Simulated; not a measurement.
# Rb2Zn: a trial structure relaxed, part 2 of 2

Aim: relax Rb2Zn from this start, ThSi2 type (I4_1/amd, No. 141), and see where it ends.

DFT PBE, scalar-relativistic, plane waves, PAW.

### Step 4. Full relaxation

Contents of input.yaml:

```yaml
crystal:
  lattice:
    - [-2.2381750509, 2.2381750509, 17.2975562074]
    - [2.2381750509, -2.2381750509, 17.2975562074]
    - [2.2381750509, 2.2381750509, -17.2975562074]
  atoms:
    - { symbol: Rb, position: [0.4371237705, 0.4371237705, 0.0] }
    - { symbol: Rb, position: [0.1871237705, 0.6871237705, 0.5] }
    - { symbol: Rb, position: [0.3128762295, 0.8128762295, 0.5] }
    - { symbol: Rb, position: [0.5628762295, 0.5628762295, 0.0] }
    - { symbol: Zn, position: [0.0, 0.0, 0.0] }
    - { symbol: Zn, position: [0.75, 0.25, 0.5] }
basis:
  ecutwfc: 420
kpoints:
  mp_grid: { grid: [12, 12, 12] }
hamiltonian:
  xc: pbe
scf:
  occupations: { method: gaussian, width: 0.1 }
output:
  forces: true
  stress: true
  eigenvalues: true
relax:
  adjacent_minimum: "off"
  f_tol: 0.01
  max_steps: 80
  cell: { stress_tol: 0.05 }
```

Started as:

```
$ dft run input.yaml --threads 1 --pin off --max-ram 2560MiB --backend cpu --events-out ev --progress --plain --runs-dir out
```

Log:

```text
Warning: RAYON_NUM_THREADS=1 ignored (pool sized by the plan → 1); use --threads N
basis.fft_grid_basis auto: the FFT boxes are laid along the combinations [[1, 0, 1], [0, 1, 1], [0, 0, 1]] of the cell's own vectors, 4.476, 4.476 and 17.585 Å long. The dense box has 30×30×120 points. Along the cell's own vectors, as sized, it would have 120×120×120, 16.00 times as many. Of the 16 symmetry operations that the crystal satisfies within crystal.symmetry.tolerance (time reversal apart; of a slab, those that keep its plane) the dense box along the cell's own vectors carries 16, and the one as laid loses 14 of those. basis.fft_grid_basis: typed keeps the cell's own vectors: state it where this run's energies or levels are differenced outside the engine with another run's, or held beside a run that keeps those vectors.
Engine: dft, x86_64-unknown-linux-gnu
Pseudopotentials: kind: paw
Pseudopotential: Rb, paw, valence charge 9, recommended cutoff 420 eV (normal), Rb.paw
Pseudopotential: Zn, paw, valence charge 12, recommended cutoff 420 eV (normal), Zn.paw
Functional definition: PBE
  parameter kappa = 0.804
  parameter beta = 0.06672455060314922
  exchange = pbe_x(kappa = kappa, mu = beta*pi^2/3)
  correlation = pbe_c(beta = beta)
Crystal: 6 atoms, lattice volume = 346.603 Å³
Basis set: ecut = 420 eV, 6833 PW (Γ), FFT grids on a1+a3, a2+a3, a3, exchange–correlation on 60×60×240 points (8 copies of the dense FFT grid, shifted against one another)
Bands: 36, of which v1, the nominal top of the filled ones, is band 30 counted from 1 (29 counted from 0)
Symmetry: 16 space group operations
Space group: I41/amd (ITA 141), of the structure as read, at distance tolerance 7.0e-5 Å
k-points: 163 of 1728
Non-local potential: Rb, projectors of the file, l = 0: 3, l = 1: 2, l = 2: 2
Non-local potential: Zn, projectors of the file, l = 0: 2, l = 1: 2, l = 2: 3, l = 3: 1
PAW form: soft (Blöchl's): semilocal exchange-correlation on the pseudo side does not see the compensation charge
PAW one-centre angular grid: Rb, 110 points (default); XC on 64 Gauss nodes
PAW one-centre angular grid: Zn, 590 points (default); XC on 64 Gauss nodes
Initial density: superposition of atomic densities (neutral atoms: chi_scale 0, normalization atom), corrected by the library's trained network
Initial wavefunctions: pseudopotential atomic-orbital guess
Functional: x = pbe(κ = 0.804, μ = 0.2195149727645171), c = pbe(β = 0.06672455060314922)
SCF iter   1: F=—  HF=-19706.468570 eV  |F-HF|=—  |Δ(HF+E_count)|=         —  Δρ=9.08e-4  dr2=6.60e-3  ethr=1.77e-3  ⟨swp⟩=9.7  Hψ=26474  notcnv=0
preconditioner: auto → Kerker (q_TF=auto, 2.037 Å⁻¹)  [metal: Δε(μ)=0.003 eV  Ē_g=10.045 eV  σ=0.100 eV  W_gap=0.01  n_scr=54 (ndim 8)  ℏωp=14.4 eV  f_vac=0.000  D(μ)=5.34/eV (n_scr^D=24)]
SCF iter   2: F=—  HF=-19706.469399 eV  |F-HF|=—  |Δ(HF+E_count)|=   8.29e-4  Δρ=6.46e-4  dr2=3.43e-3  ethr=1.10e-5  ⟨swp⟩=2.3  Hψ=10758  notcnv=0
SCF iter   3: F=—  HF=-19706.469966 eV  |F-HF|=—  |Δ(HF+E_count)|=   5.67e-4  Δρ=5.59e-4  dr2=1.88e-3  ethr=5.71e-6  ⟨swp⟩=2.0  Hψ=7821  notcnv=0  defer=8
SCF iter   4: F=—  HF=-19706.469836 eV  |F-HF|=—  |Δ(HF+E_count)|=   1.29e-4  Δρ=1.62e-4  dr2=2.49e-4  ethr=3.13e-6  ⟨swp⟩=2.0  Hψ=7966  notcnv=0
SCF iter   5: F=—  HF=-19706.469882 eV  |F-HF|=—  |Δ(HF+E_count)|=   4.55e-5  Δρ=6.03e-5  dr2=3.47e-5  ethr=4.16e-7  ⟨swp⟩=2.8  Hψ=8918  notcnv=0
SCF iter   6: F=—  HF=-19706.469846 eV  |F-HF|=—  |Δ(HF+E_count)|=   3.62e-5  Δρ=2.10e-5  dr2=4.09e-6  ethr=5.79e-8  ⟨swp⟩=2.1  Hψ=6825  notcnv=0
SCF iter   7: F=—  HF=-19706.469847 eV  |F-HF|=—  |Δ(HF+E_count)|=   9.57e-7  Δρ=9.53e-6  dr2=5.74e-7  ethr=6.82e-9  ⟨swp⟩=3.0  Hψ=10383  notcnv=0
SCF iter   8: F=-19706.469847 eV  HF=-19706.469847 eV  |F-HF|=2.94e-9  |Δ(HF+E_count)|=   5.54e-8  Δρ=2.24e-6  dr2=5.82e-8  ethr=1.67e-10  ⟨swp⟩=7.6  Hψ=30424  notcnv=0
SCF 1 converged in 8 iterations: F = -19706.469847 eV  dr2 = 5.82e-8
relax step   1: F+E_penalty+E_count = -19706.46984687 eV  Δ(F+E_penalty+E_count) = +0.000e0 eV  max|allowed force component| = 4.629e-3 eV/Å  Δτ_max = 0.0000 Å  P = +0.059 GPa  Ω = 346.603 Å³  (8 SCF iters, dr2 threshold 1.00e-7 eV, accepted)
Crystal: 6 atoms, lattice volume = 347.589 Å³
Basis set: ecut = 420 eV, 6865 PW (Γ), FFT grids on a1+a3, a2+a3, a3, exchange–correlation on 60×60×240 points (8 copies of the dense FFT grid, shifted against one another)
Initial density: handed on by an earlier stage of this run
Initial wavefunctions: those handed on with the density
iter 1 solved again at ethr=1.93e-7 eV; its pass at ethr=3.10e-3 eV (dr2=1.16e-4 eV) is discarded
SCF iter   1: F=—  HF=-19706.470295 eV  |F-HF|=—  |Δ(HF+E_count)|=         —  Δρ=8.12e-5  dr2=1.10e-4  ethr=1.93e-7  ⟨swp⟩=3.0  Hψ=32108  notcnv=0
preconditioner: auto → Kerker (q_TF=auto, 2.036 Å⁻¹)  [metal: Δε(μ)=0.003 eV  Ē_g=10.030 eV  σ=0.100 eV  W_gap=0.02  n_scr=54 (ndim 8)  ℏωp=14.4 eV  f_vac=0.000  D(μ)=5.38/eV (n_scr^D=32)]
SCF iter   2: F=—  HF=-19706.470279 eV  |F-HF|=—  |Δ(HF+E_count)|=   1.56e-5  Δρ=3.93e-5  dr2=3.47e-5  ethr=1.83e-7  ⟨swp⟩=2.0  Hψ=7498  notcnv=0
SCF iter   3: F=—  HF=-19706.470282 eV  |F-HF|=—  |Δ(HF+E_count)|=   3.47e-6  Δρ=3.12e-5  dr2=1.16e-5  ethr=5.78e-8  ⟨swp⟩=2.0  Hψ=7508  notcnv=0
SCF iter   4: F=—  HF=-19706.470220 eV  |F-HF|=—  |Δ(HF+E_count)|=   6.24e-5  Δρ=8.19e-6  dr2=2.34e-7  ethr=1.93e-8  ⟨swp⟩=2.0  Hψ=8169  notcnv=0
SCF iter   5: F=-19706.470220 eV  HF=-19706.470220 eV  |F-HF|=2.63e-9  |Δ(HF+E_count)|=   4.54e-8  Δρ=1.38e-6  dr2=1.31e-8  ethr=3.89e-11  ⟨swp⟩=3.6  Hψ=27588  notcnv=0
SCF 2 converged in 5 iterations: F = -19706.470220 eV  dr2 = 1.31e-8
relax step   2: F+E_penalty+E_count = -19706.47022007 eV  Δ(F+E_penalty+E_count) = -3.732e-4 eV  max|allowed force component| = 5.312e-3 eV/Å  Δτ_max = 0.0026 Å  P = +0.047 GPa  Ω = 347.589 Å³  energy of the carried Pulay correction = -3.586e-5 eV  (5 SCF iters, dr2 threshold 2.33e-8 eV, accepted)
Crystal: 6 atoms, lattice volume = 351.180 Å³
Basis set: ecut = 420 eV, 6915 PW (Γ), FFT grids on a1+a3, a2+a3, a3, exchange–correlation on 60×60×240 points (8 copies of the dense FFT grid, shifted against one another)
iter 1 solved again at ethr=1.06e-6 eV; its pass at ethr=3.10e-3 eV (dr2=6.33e-4 eV) is discarded
SCF iter   1: F=—  HF=-19706.470957 eV  |F-HF|=—  |Δ(HF+E_count)|=         —  Δρ=2.79e-4  dr2=3.41e-4  ethr=1.06e-6  ⟨swp⟩=3.0  Hψ=32112  notcnv=0
preconditioner: auto → Kerker (q_TF=auto, 2.032 Å⁻¹)  [metal: Δε(μ)=0.002 eV  Ē_g=10.039 eV  σ=0.100 eV  W_gap=0.01  n_scr=54 (ndim 8)  ℏωp=14.3 eV  f_vac=0.000  D(μ)=5.37/eV (n_scr^D=24)]
SCF iter   2: F=—  HF=-19706.470878 eV  |F-HF|=—  |Δ(HF+E_count)|=   7.96e-5  Δρ=1.06e-4  dr2=5.72e-5  ethr=5.68e-7  ⟨swp⟩=2.0  Hψ=7884  notcnv=0
SCF iter   3: F=—  HF=-19706.470869 eV  |F-HF|=—  |Δ(HF+E_count)|=   8.97e-6  Δρ=7.11e-5  dr2=4.26e-5  ethr=9.53e-8  ⟨swp⟩=2.0  Hψ=7498  notcnv=0
SCF iter   4: F=—  HF=-19706.470859 eV  |F-HF|=—  |Δ(HF+E_count)|=   9.54e-6  Δρ=2.90e-5  dr2=8.27e-6  ethr=7.09e-8  ⟨swp⟩=2.0  Hψ=8172  notcnv=0
SCF iter   5: F=—  HF=-19706.470797 eV  |F-HF|=—  |Δ(HF+E_count)|=   6.18e-5  Δρ=6.98e-6  dr2=9.11e-7  ethr=1.38e-8  ⟨swp⟩=1.7  Hψ=6243  notcnv=0
SCF iter   6: F=—  HF=-19706.470797 eV  |F-HF|=—  |Δ(HF+E_count)|=   6.68e-8  Δρ=2.13e-6  dr2=9.48e-8  ethr=1.52e-9  ⟨swp⟩=2.5  Hψ=8100  notcnv=0
SCF iter   7: F=-19706.470797 eV  HF=-19706.470797 eV  |F-HF|=8.29e-10  |Δ(HF+E_count)|=   1.06e-8  Δρ=7.86e-7  dr2=5.14e-9  ethr=2.54e-11  ⟨swp⟩=3.3  Hψ=24428  notcnv=0
SCF 3 converged in 7 iterations: F = -19706.470797 eV  dr2 = 5.14e-9
relax step   3: F+E_penalty+E_count = -19706.47079720 eV  Δ(F+E_penalty+E_count) = -5.771e-4 eV  max|allowed force component| = 2.972e-3 eV/Å  Δτ_max = 0.0006 Å  P = -0.005 GPa  Ω = 351.180 Å³  energy of the carried Pulay correction = -1.657e-4 eV  (7 SCF iters, dr2 threshold 1.53e-8 eV, accepted)
Initial wavefunctions: pseudopotential atomic-orbital guess (no wavefunctions were taken with the density)
iter 1 solved again at ethr=2.35e-6 eV; its pass at ethr=3.10e-3 eV (dr2=1.41e-3 eV) is discarded
SCF iter   1: F=—  HF=-19706.469909 eV  |F-HF|=—  |Δ(HF+E_count)|=         —  Δρ=9.30e-5  dr2=1.16e-6  ethr=2.35e-6  ⟨swp⟩=3.8  Hψ=43502  notcnv=0
eigensolver tolerance schedule: the retry pair's looser diagonalisation over-reported the residual by 1218.86 of it (diagonalisation noise at 12.59 of the residual, at the tolerance the schedule requests for it); recorded, not acted on — ethr = c·dr2/N_el stays at c = 1.0e-1
preconditioner: auto → Kerker (q_TF=auto, 2.032 Å⁻¹)  [metal: Δε(μ)=0.002 eV  Ē_g=10.030 eV  σ=0.100 eV  W_gap=0.01  n_scr=54 (ndim 8)  ℏωp=14.3 eV  f_vac=0.000  D(μ)=5.36/eV (n_scr^D=24)]
SCF iter   2: F=—  HF=-19706.470689 eV  |F-HF|=—  |Δ(HF+E_count)|=   7.80e-4  Δρ=4.78e-5  dr2=3.30e-7  ethr=1.93e-9  ⟨swp⟩=2.5  Hψ=11739  notcnv=0
SCF iter   3: F=—  HF=-19706.470940 eV  |F-HF|=—  |Δ(HF+E_count)|=   2.51e-4  Δρ=1.35e-5  dr2=4.88e-8  ethr=5.51e-10  ⟨swp⟩=2.5  Hψ=9604  notcnv=0
SCF iter   4: F=—  HF=-19706.470960 eV  |F-HF|=—  |Δ(HF+E_count)|=   2.09e-5  Δρ=3.24e-6  dr2=1.62e-8  ethr=8.13e-11  ⟨swp⟩=2.0  Hψ=8173  notcnv=0
SCF iter   5: F=—  HF=-19706.470961 eV  |F-HF|=—  |Δ(HF+E_count)|=   9.14e-7  Δρ=9.35e-7  dr2=5.66e-9  ethr=2.71e-11  ⟨swp⟩=2.0  Hψ=7563  notcnv=0
SCF iter   6: F=—  HF=-19706.470961 eV  |F-HF|=—  |Δ(HF+E_count)|=   8.21e-8  Δρ=2.65e-7  dr2=1.28e-9  ethr=9.43e-12  ⟨swp⟩=1.2  Hψ=5903  notcnv=0
SCF iter   7: F=—  HF=-19706.470961 eV  |F-HF|=—  |Δ(HF+E_count)|=   3.68e-9  Δρ=1.30e-7  dr2=1.60e-10  ethr=2.14e-12  ⟨swp⟩=1.6  Hψ=6000  notcnv=0
SCF iter   8: F=-19706.470961 eV  HF=-19706.470961 eV  |F-HF|=3.64e-12  |Δ(HF+E_count)|=  1.46e-11  Δρ=5.12e-8  dr2=8.37e-12  ethr=1.00e-12  ⟨swp⟩=5.7  Hψ=22079  notcnv=0
SCF 4 converged in 8 iterations: F = -19706.470961 eV  dr2 = 8.37e-12
relax step   4: F+E_penalty+E_count = -19706.47096150 eV  Δ(F+E_penalty+E_count) = -1.643e-4 eV  max|allowed force component| = 2.979e-3 eV/Å  Δτ_max = 0.0000 Å  P = -0.005 GPa  Ω = 351.180 Å³  stress off target by 6.73e-3 GPa  SCF on the basis re-selected at this cell (its energy is not comparable with the rows above)  (8 SCF iters)
basis re-selected at this cell: Δ(F+E_penalty+E_count) = -1.643e-4 eV, ΔP = -0.000 GPa vs the last step (what re-selecting the basis moved, of the pressure what is left beyond the Pulay correction that the steps carried, after the strain that the cell walked since its last selection, with what the two solves' SCF thresholds leave and, on support functions, any second-order correction that the steps lacked; it is no measure of the basis error at this ecutwfc). This SCF's stress stands 6.73e-3 GPa from its target on what of the cell is left free (relax.cell.stress_tol is 5.00e-2 GPa) and its largest allowed force component is 2.98e-3 eV/Å (relax.f_tol is 1.00e-2 eV/Å): within both
SCF converged after 8 iterations
Free energy (F): -19706.470961 eV
Harris-Foulkes:  -19706.470961 eV  (|F-HF|=3.64e-12)
Internal energy: -19706.444152 eV  (E = F + TS)
E sigma→0 (E₀):  -19706.457557 eV
Entropy (-TS):   -0.026809 eV (-4.468 meV/atom)
Fermi energy:    3.061805 eV
--- Per-component energies (eV) ---
  E_band       = -512.364843
  E_kinetic    = 1023.720800
  E_local      = -7745.284455  (includes V_loc(G=0)·N_el)
  E_nonlocal   = 1917.820568
  E_hartree    = 2934.020300
  E_xc         = -790.014974
  E_vxc        = -641.987980  (∫ρ·V_xc dr)
  E_paw        = -14123.423705  (= ΣΔE_a)
  E_vpaw       = -934.673876  (= ΣTr[D̂ρ^β])
  E_aug_tail   = -0.000718  (compensation charges beyond the density's cutoff)
  E_ewald      = -2923.281968
  E_smearing   = -0.026809  (= −TS)
  E_closure    = -0.000000  (closes the sum)
  Σ components = -19706.470961   (vs F -19706.470961, Δ=0.00e0)
--- Forces (eV/Å), atoms counted from 1 ---
  atom   1  Rb     0.00000000     0.00000000     0.00297909
  atom   2  Rb     0.00000000    -0.00000000     0.00297909
  atom   3  Rb    -0.00000000    -0.00000000    -0.00297909
  atom   4  Rb     0.00000000    -0.00000000    -0.00297909
  atom   5  Zn    -0.00000000     0.00000000     0.00000000
  atom   6  Zn     0.00000000     0.00000000     0.00000000
  max |Σ_I F_I| component: 1.73e-18 eV/Å
--- Stress (GPa, compression-positive) ---
       -0.006730       0.000000       0.000000
        0.000000      -0.006730      -0.000000
       -0.000000       0.000000      -0.002316
  P = ⅓ Tr σ = -0.0053 GPa (-0.053 kbar)
--- Band table (eV; the first three rows and the last of 163) ---
  k-point 0: bands = ["-25.5499", "-25.5478", "-25.5455", "-25.5434", "-9.7376", "-9.6829", "-9.6338", "-9.5871", "-9.5871", "-9.5833", "-9.5833", "-9.5767", "-9.5730", "-9.5730", "-9.5728", "-9.5728", "-4.2277", "-4.2277", "-4.2191", "-4.2191", "-4.2136", "-4.2136", "-4.2136", "-4.2136", "-4.1935", "-4.1935", "-1.3466", "-1.2922", "1.4717", "2.2864", "2.4532", "4.2748", "4.5197", "5.5954", "5.5987", "5.7057"]
  k-point 1: bands = ["-25.5489", "-25.5469", "-25.5446", "-25.5426", "-9.7331", "-9.6811", "-9.6310", "-9.5975", "-9.5975", "-9.5950", "-9.5929", "-9.5836", "-9.5832", "-9.5827", "-9.5823", "-9.5745", "-4.2264", "-4.2264", "-4.2159", "-4.2159", "-4.2151", "-4.2150", "-4.2143", "-4.2143", "-4.1947", "-4.1947", "-1.2588", "-1.2103", "1.6069", "2.4254", "2.5117", "4.3179", "4.5892", "5.0620", "5.0680", "5.3103"]
  k-point 2: bands = ["-25.5464", "-25.5446", "-25.5421", "-25.5403", "-9.7211", "-9.6774", "-9.6272", "-9.6257", "-9.6242", "-9.6241", "-9.6184", "-9.6108", "-9.6086", "-9.6080", "-9.6071", "-9.5712", "-4.2231", "-4.2231", "-4.2183", "-4.2182", "-4.2160", "-4.2160", "-4.2073", "-4.2073", "-4.1979", "-4.1979", "-1.0148", "-0.9813", "1.9909", "2.6969", "2.8095", "4.4333", "4.4629", "4.4713", "4.4745", "4.6819"]
  k-point 162: bands = ["-25.5491", "-25.5491", "-25.5442", "-25.5442", "-9.7173", "-9.7173", "-9.5983", "-9.5983", "-9.5881", "-9.5881", "-9.5801", "-9.5801", "-9.5774", "-9.5774", "-9.5705", "-9.5705", "-4.2277", "-4.2277", "-4.2191", "-4.2191", "-4.2136", "-4.2136", "-4.2136", "-4.2136", "-4.1935", "-4.1935", "-1.3199", "-1.3199", "1.7128", "1.7128", "3.3059", "3.3059", "5.3377", "5.3377", "5.6695", "5.6695"]
--- Relaxed structure (3 steps of the walk, 3 accepted, 1 SCFs on fresh bases) ---
  F+E_penalty+E_count = -19706.47096150 eV   max|allowed force component| = 2.979e-3 eV/Å   (the final SCF, on the basis selected at the relaxed cell)
  cell:  # Å, volume = 351.1799 Å³
    - [-2.2417254536320232, 2.2417254536320232, 17.47048108728403]
    - [2.2417254536320232, -2.2417254536320232, 17.47048108728403]
    - [2.2417254536320232, 2.2417254536320232, -17.47048108728403]
  atoms:
    - { symbol: Rb, position: [0.43718137343512853, 0.43718137343512853, -2.1404352353059296e-34] }
    - { symbol: Rb, position: [0.1871813734351285, 0.6871813734351284, 0.5] }
    - { symbol: Rb, position: [0.3128186265648716, 0.8128186265648716, 0.49999999999999994] }
    - { symbol: Rb, position: [0.5628186265648717, 0.5628186265648717, 5.805004139155599e-35] }
    - { symbol: Zn, position: [9.859795046220026e-36, 9.001964866417504e-35, 9.987944371039508e-35] }
    - { symbol: Zn, position: [0.75, 0.25, 0.5] }
```

Run time: 4.1 min. Hardware: 1 thread of Intel Xeon 6975P-C (Granite Rapids), shared host; peak memory 1.5 GiB.

Relaxation path:

| step | energy from step 1 (eV/cell) | largest force component (eV/Å) | pressure (GPa) | volume (Å³) |
| --- | --- | --- | --- | --- |
| 1 | 0.0000 | 0.0046 | 0.06 | 346.60 |
| 2 | -0.0004 | 0.0053 | 0.05 | 347.59 |
| 3 | -0.0010 | 0.0030 | -0.01 | 351.18 |
| 4 | -0.0011 | 0.0030 | -0.01 | 351.18 |

Step 1 is the start. Step 4 repeats the geometry before it on a plane-wave basis chosen anew for that cell, so its energy need not be comparable with the rows above.

Lengths and angles in the start's conventional setting:

|  | before | after | change |
| --- | --- | --- | --- |
| a (Å) | 4.476 | 4.483 | +0.2 % |
| b (Å) | 4.476 | 4.483 | +0.2 % |
| c (Å) | 34.595 | 34.941 | +1.0 % |
| volume (Å³/atom) | 57.77 | 58.53 | +1.3 % |
| shortest distance (Å) | 3.841 | 3.856 | +0.4 % |
| space group (0.01 Å) | I4_1/amd | I4_1/amd | same |

Forces and stress were held to the start's 16 operations: a distortion of lower symmetry was not tested.

### Step 5. Variant: mp_grid.shift [0.5, 0.5, 0.5], scf.algorithm density_mixing

Contents of input.yaml:

```yaml
crystal:
  lattice:
    - [-2.2417254536, 2.2417254536, 17.4704810873]
    - [2.2417254536, -2.2417254536, 17.4704810873]
    - [2.2417254536, 2.2417254536, -17.4704810873]
  atoms:
    - { symbol: Rb, position: [0.4371813734, 0.4371813734, 0.0] }
    - { symbol: Rb, position: [0.1871813734, 0.6871813734, 0.5] }
    - { symbol: Rb, position: [0.3128186266, 0.8128186266, 0.5] }
    - { symbol: Rb, position: [0.5628186266, 0.5628186266, 0.0] }
    - { symbol: Zn, position: [0.0, 0.0, 0.0] }
    - { symbol: Zn, position: [0.75, 0.25, 0.5] }
basis:
  ecutwfc: 420
kpoints:
  mp_grid: { grid: [12, 12, 12], shift: [0.5, 0.5, 0.5] }
hamiltonian:
  xc: pbe
scf:
  occupations: { method: gaussian, width: 0.1 }
  algorithm: density_mixing
output:
  forces: true
  eigenvalues: true
  stress: true
```

Started as:

```
$ dft run input.yaml --threads 1 --pin off --max-ram 2560MiB --backend cpu --events-out ev --progress --plain --runs-dir out
```

Log, cut to the lines that bear on the results:

```text
Warning: RAYON_NUM_THREADS=1 ignored (pool sized by the plan → 1); use --threads N
[...]
[... 4 set-up lines as earlier in the session ...]
[...]
Crystal: 6 atoms, lattice volume = 351.180 Å³
Basis set: ecut = 420 eV, 6915 PW (Γ), FFT grids on a1+a3, a2+a3, a3, exchange–correlation on 60×60×240 points (8 copies of the dense FFT grid, shifted against one another)
Bands: 36, of which v1, the nominal top of the filled ones, is band 30 counted from 1 (29 counted from 0)
[... 1 set-up line as earlier in the session ...]
Space group: I41/amd (ITA 141), of the structure as read, at distance tolerance 7.1e-5 Å
k-points: 159 of 1728
[...]
SCF iter   1: F=—  HF=-19706.469735 eV  |F-HF|=—  |Δ(HF+E_count)|=         —  Δρ=9.02e-4  dr2=6.52e-3  ethr=1.77e-3  ⟨swp⟩=9.7  Hψ=25777  notcnv=0
[...]
SCF iter   8: F=-19706.470967 eV  HF=-19706.470967 eV  |F-HF|=1.75e-9  |Δ(HF+E_count)|=   6.81e-8  Δρ=2.38e-6  dr2=6.61e-8  ethr=1.67e-10  ⟨swp⟩=7.3  Hψ=30157  notcnv=0
[...]
SCF converged after 8 iterations
Free energy (F): -19706.470967 eV
[...]
E sigma→0 (E₀):  -19706.457582 eV
Entropy (-TS):   -0.026770 eV (-4.462 meV/atom)
Fermi energy:    3.061801 eV
[...]
--- Forces (eV/Å), atoms counted from 1 ---
  atom   1  Rb     0.00000000    -0.00000000     0.00292365
  atom   2  Rb    -0.00000000     0.00000000     0.00292365
  atom   3  Rb    -0.00000000     0.00000000    -0.00292365
  atom   4  Rb    -0.00000000    -0.00000000    -0.00292365
  atom   5  Zn     0.00000000     0.00000000     0.00000000
  atom   6  Zn    -0.00000000    -0.00000000     0.00000000
[...]
--- Stress (GPa, compression-positive) ---
       -0.006817       0.000000      -0.000000
        0.000000      -0.006817      -0.000000
        0.000000       0.000000      -0.002095
  P = ⅓ Tr σ = -0.0052 GPa (-0.052 kbar)
--- Band table (eV; the first three rows and the last of 159) ---
[...]
```

It took 59 s on 1 thread of Intel Xeon 6975P-C (Granite Rapids), shared host; peak memory 1.4 GiB.

| run | ending | energy change | pressure (GPa) | gap (eV) | force (eV/Å) | cycles | time |
| --- | --- | --- | --- | --- | --- | --- | --- |
| step 4 | converged | 0 | 0.0 | 0.00 | 0.00 | - | 4.1 min |
| variant | converged | 0.0 meV/atom | 0.0 | 0.00 | 0.00 | 8 | 59 s |


### Step 6. Results

The summary covers parts 1 to 2. Changes of volume or cell count from the first structure of part 1.

Formation energies count from the elements, computed with the same settings in runs not shown here.

| quantity | value |
| --- | --- |
| cell (conventional) | a = 4.483 Å, b = 4.483 Å, c = 34.941 Å, α = 90.00°, β = 90.00°, γ = 90.00° |
| space group | I4_1/amd (No. 141) |
| volume | 58.53 Å³/atom |
| gap on the mesh | none (metal) |
| formation energy from the elements | +0.167 eV/atom |

**Reading.** The space group stayed I4_1/amd, and from the first guess the volume went from 32.44 to 58.53 Å³/atom. The formation energy of +0.17 eV/atom is positive, so the elements lie lower than this structure; another structure of the compound can lie lower.
